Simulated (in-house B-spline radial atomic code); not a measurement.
# Ts⁸⁹⁺: ionisation energy by several methods

Aim: the ionisation energy of Ts⁸⁹⁺ by several methods, each as the difference of two self-consistent energies (Ts⁸⁹⁺ and the next ion, [Ar] 3d9).

Method: scalar-relativistic (X2C), several functionals, spin-polarised; spherical all-electron atom at the radial basis limit. Code: in-house B-spline radial atomic code version 1.

## Step 1: What is computed

- element: tennessine (Z = 117)
- charge: +89
- electrons: 28
- configuration: [Ar] 3d10
- nucleus: Fermi, rms radius 6.129 fm

Outer shells as boxes (Hund's rule):

[Ar] 3d10
```
[Ar] core
3d [↑↓][↑↓][↑↓][↑↓][↑↓]
```

Where spins are not typed, each open shell is filled with up spins first.

The configuration is taken from the isoelectronic series, and need not be the lowest at this charge.

## Step 2: Hartree-Fock

Settings, as recorded:

```ini
Z = 117
electrons = 28.0
configuration = [Ar] 3d10
hamiltonian = x2c
method = hf
spin_polarised = True
nucleus = fermi
rms_radius = 6.128898200322215
mass_number = 294
atomic_mass = 294.21084
speed_of_light = 137.035999084
```

Results of the run (chosen fields of its result record, rounded):

```text
{
  "status": "converged",
  "scf [iteration, energy, orbital gradient]": [
    [1, -43999.7337543, 13.8],
    [2, -44115.0718544, 1.14],
    [3, -44115.741964, 0.522],
    [4, -44115.88208, 0.239],
    [5, -44115.9187597, 0.0204],
    [6, -44115.9190388, 5.67e-05],
    [7, -44115.9190388, 6.98e-07]
  ],
  "energy [hartree]": {"total": -44115.9190388, "kinetic": 69969.644129, "nuclear": -118831.797339, "coulomb": 5234.91711333, "exact_exchange": -488.682942343},
  "orbitals [hartree, bohr; up spins, the down spins are equal]": [
    ["name", "occ", "eps", "<r>", "<r^2>", "<1/r>", "r_max"],
    ["1s up", 1.0, -8248.5374, 0.007883, 9.6744e-05, 270.76, 0.0034691],
    ["2s up", 1.0, -1929.9586, 0.036296, 0.0016404, 69.044, 0.030911],
    ["2p up", 3.0, -1496.9612, 0.037674, 0.0017707, 35.381, 0.028486],
    ["3s up", 1.0, -702.38347, 0.096581, 0.010848, 22.98, 0.090797],
    ["3p up", 3.0, -584.27536, 0.1053, 0.012988, 14.286, 0.098858],
    ["3d up", 5.0, -512.05069, 0.098764, 0.011324, 12.059, 0.082679]
  ],
  "sum_r [bohr^k]": {"-1": 1144.155, "1": 2.12698, "2": 0.2269572},
  "specific_mass_shift [hartree m_e]": -18323.35,
  "radius_at_0.001 [bohr]": 0.3901,
  "radius_enclosing [bohr]": {"0.5": 0.07224, "0.9": 0.1385, "0.99": 0.1997},
  "slater [hartree]": {
    "F0(3p up,3p up)": 8.5717,
    "F2(3p up,3p up)": 4.1442,
    "F0(3p up,3p down)": 8.5717,
    "F2(3p up,3p down)": 4.1442,
    "F0(3p up,3d up)": 8.74,
    "F2(3p up,3d up)": 4.1588,
    "G1(3p up,3d up)": 4.5687,
    "G3(3p up,3d up)": 3.0235,
    "F0(3p up,3d down)": 8.74,
    "F2(3p up,3d down)": 4.1588,
    "F0(3p down,3p down)": 8.5717,
    "F2(3p down,3p down)": 4.1442,
    "F0(3p down,3d up)": 8.74,
    "F2(3p down,3d up)": 4.1588,
    "F0(3p down,3d down)": 8.74,
    "F2(3p down,3d down)": 4.1588,
    "G1(3p down,3d down)": 4.5687,
    "G3(3p down,3d down)": 3.0235,
    "F0(3d up,3d up)": 9.1574,
    "F2(3d up,3d up)": 4.696,
    "F4(3d up,3d up)": 3.0293,
    "F0(3d up,3d down)": 9.1574,
    "F2(3d up,3d down)": 4.696,
    "F4(3d up,3d down)": 3.0293,
    "F0(3d down,3d down)": 9.1574,
    "F2(3d down,3d down)": 4.696,
    "F4(3d down,3d down)": 3.0293
  },
  "ionisation_energy [hartree]": 511.898868
}
```

Run time: 0.3 s. Hardware: 1 thread, shared host.

The run also solves the next ion with the same method; the record keeps the difference, ionisation_energy. radius_at_0.001 is where the density falls to 0.001 electrons per bohr³.

Radial density 4πr²n(r) and radial functions P(r) = rR(r):

| r (bohr) | 4πr²n | 3p down | 3d down |
| --- | --- | --- | --- |
| 0.000743 | 126.6 | 0.0721 | 0.0003 |
| 0.00103 | 154.8 | 0.1069 | 0.0005 |
| 0.00143 | 183.5 | 0.1593 | 0.0012 |
| 0.00198 | 208.4 | 0.2374 | 0.0026 |
| 0.00275 | 224.2 | 0.3552 | 0.0057 |
| 0.00381 | 224.7 | 0.5270 | 0.0126 |
| 0.00528 | 206.8 | 0.7714 | 0.0278 |
| 0.00731 | 176.5 | 1.0996 | 0.0607 |
| 0.0101 | 152.9 | 1.4989 | 0.1294 |
| 0.0141 | 161.7 | 1.9180 | 0.2743 |
| 0.0195 | 205.8 | 2.1642 | 0.5442 |
| 0.0270 | 240.0 | 1.9670 | 1.0137 |
| 0.0375 | 212.7 | 1.0076 | 1.7290 |
| 0.0519 | 168.7 | -0.7132 | 2.5756 |
| 0.0720 | 190.1 | -2.5654 | 3.2145 |
| 0.0998 | 193.6 | -3.3524 | 3.1343 |
| 0.138 | 96.97 | -2.5426 | 2.1917 |
| 0.192 | 16.92 | -1.0630 | 0.9502 |
| 0.266 | 0.7726 | -0.2140 | 0.2174 |
| 0.369 | 0.005554 | -0.0158 | 0.0200 |

On the record's full grid the radial density has clear maxima near r = 0.0032, 0.027, 0.085 bohr.

X-ray form factor of the spherical density:

```
sinθ/λ (1/Å)  f (electrons)
           0         28.000
         0.1         27.983
         0.2         27.933
         0.3         27.850
         0.4         27.734
         0.6         27.407
         0.8         26.957
           1         26.393
         1.4         24.968
         1.8         23.229
         2.5         19.772
           4         12.758
           6          7.468
```

## Step 3: SCAN, a meta-GGA

Changes to the settings of step 2:

```diff
@@ -4,3 +4,3 @@
 hamiltonian = x2c
-method = hf
+method = scan,scan
 spin_polarised = True
```

Result record:

```text
{
  "status": "converged",
  "iterations": 7,
  "energy [hartree]": {"total": -44127.8391919, "kinetic": 70044.0764811, "nuclear": -118906.427235, "coulomb": 5235.21832762, "xc": -500.706765994},
  "orbitals [hartree, bohr; up spins, the down spins are equal]": [
    ["name", "occ", "eps", "<r>"],
    ["1s up", 1.0, -8202.9271, 0.0078898],
    ["2s up", 1.0, -1914.4012, 0.036304],
    ["2p up", 3.0, -1484.8731, 0.037675],
    ["3s up", 1.0, -695.67135, 0.096534],
    ["3p up", 3.0, -578.92794, 0.10533],
    ["3d up", 5.0, -507.77346, 0.098759]
  ],
  "sum_r [bohr^k]": {"-1": 1145.043, "1": 2.127096, "2": 0.2270076},
  "ionisation_energy [hartree]": 511.955951
}
```

It took 0.29 s on 1 thread, shared host.

Meta-GGA runs start from a PBE run whose iterations are not counted.

## Step 4: LDA (VWN5)

Changes to the settings of step 3:

```diff
@@ -4,3 +4,3 @@
 hamiltonian = x2c
-method = scan,scan
+method = lda,vwn
 spin_polarised = True
```

Result record:

```text
{
  "status": "converged",
  "iterations": 7,
  "energy [hartree]": {"total": -44096.655673, "kinetic": 69946.2318009, "nuclear": -118806.895429, "coulomb": 5233.18087455, "xc": -469.172919918},
  "orbitals [hartree, bohr; up spins, the down spins are equal]": [
    ["name", "occ", "eps", "<r>"],
    ["1s up", 1.0, -8188.8022, 0.0078986],
    ["2s up", 1.0, -1909.6841, 0.036346],
    ["2p up", 3.0, -1482.6075, 0.037685],
    ["3s up", 1.0, -693.57852, 0.096594],
    ["3p up", 3.0, -577.72181, 0.10542],
    ["3d up", 5.0, -507.26445, 0.098764]
  ],
  "sum_r [bohr^k]": {"-1": 1143.923, "1": 2.12792, "2": 0.227222},
  "ionisation_energy [hartree]": 511.502439
}
```

It took 0.16 s on 1 thread, shared host.

## Step 5: PBE, a GGA

Changes to the settings of step 4:

```diff
@@ -4,3 +4,3 @@
 hamiltonian = x2c
-method = lda,vwn
+method = pbe,pbe
 spin_polarised = True
```

Result record:

```text
{
  "status": "converged",
  "iterations": 7,
  "energy [hartree]": {"total": -44130.2273365, "kinetic": 70079.0093543, "nuclear": -118941.00133, "coulomb": 5234.88211563, "xc": -503.117476056},
  "orbitals [hartree, bohr; up spins, the down spins are equal]": [
    ["name", "occ", "eps", "<r>"],
    ["1s up", 1.0, -8196.9579, 0.0078883],
    ["2s up", 1.0, -1911.4823, 0.036311],
    ["2p up", 3.0, -1482.858, 0.037676],
    ["3s up", 1.0, -694.1606, 0.096526],
    ["3p up", 3.0, -577.89914, 0.10539],
    ["3d up", 5.0, -507.33282, 0.098763]
  ],
  "sum_r [bohr^k]": {"-1": 1145.496, "1": 2.127466, "2": 0.2271315},
  "ionisation_energy [hartree]": 511.567661
}
```

It took 0.17 s on 1 thread, shared host.

## Step 6: All methods side by side

| method | rung | total energy (hartree) | ΔSCF (eV) | −ε highest (eV) |
| --- | --- | --- | --- | --- |
| LDA (VWN5) | LDA | -44096.6557 | 13918.7 | 13803.4 (3d up) |
| PBE | GGA | -44130.2273 | 13920.5 | 13805.2 (3d up) |
| SCAN | meta-GGA | -44127.8392 | 13931.0 | 13817.2 (3d up) |
| Hartree-Fock | Hartree-Fock | -44115.9190 | 13929.5 | 13933.6 (3d up) |

What this shows: For the ionisation energy the methods span 12.3 eV, from LDA (VWN5) (13918.7 eV) to SCAN (13931.0 eV), which is 0.089 % of the mean. No tabulated value is at hand. Relativistic terms that a run leaves out are large in so heavy an atom.

Members of this set that are not shown: 3 used exact exchange with fractional occupations of an open shell, which is unsound here.

What each method cost (CPU seconds, one thread, shared host; runs marked * also made radial tables):

| method | CPU time |
| --- | --- |
| LDA (VWN5) | 0.16 s |
| PBE | 0.17 s |
| SCAN* | 0.29 s |
| Hartree-Fock* | 0.3 s |
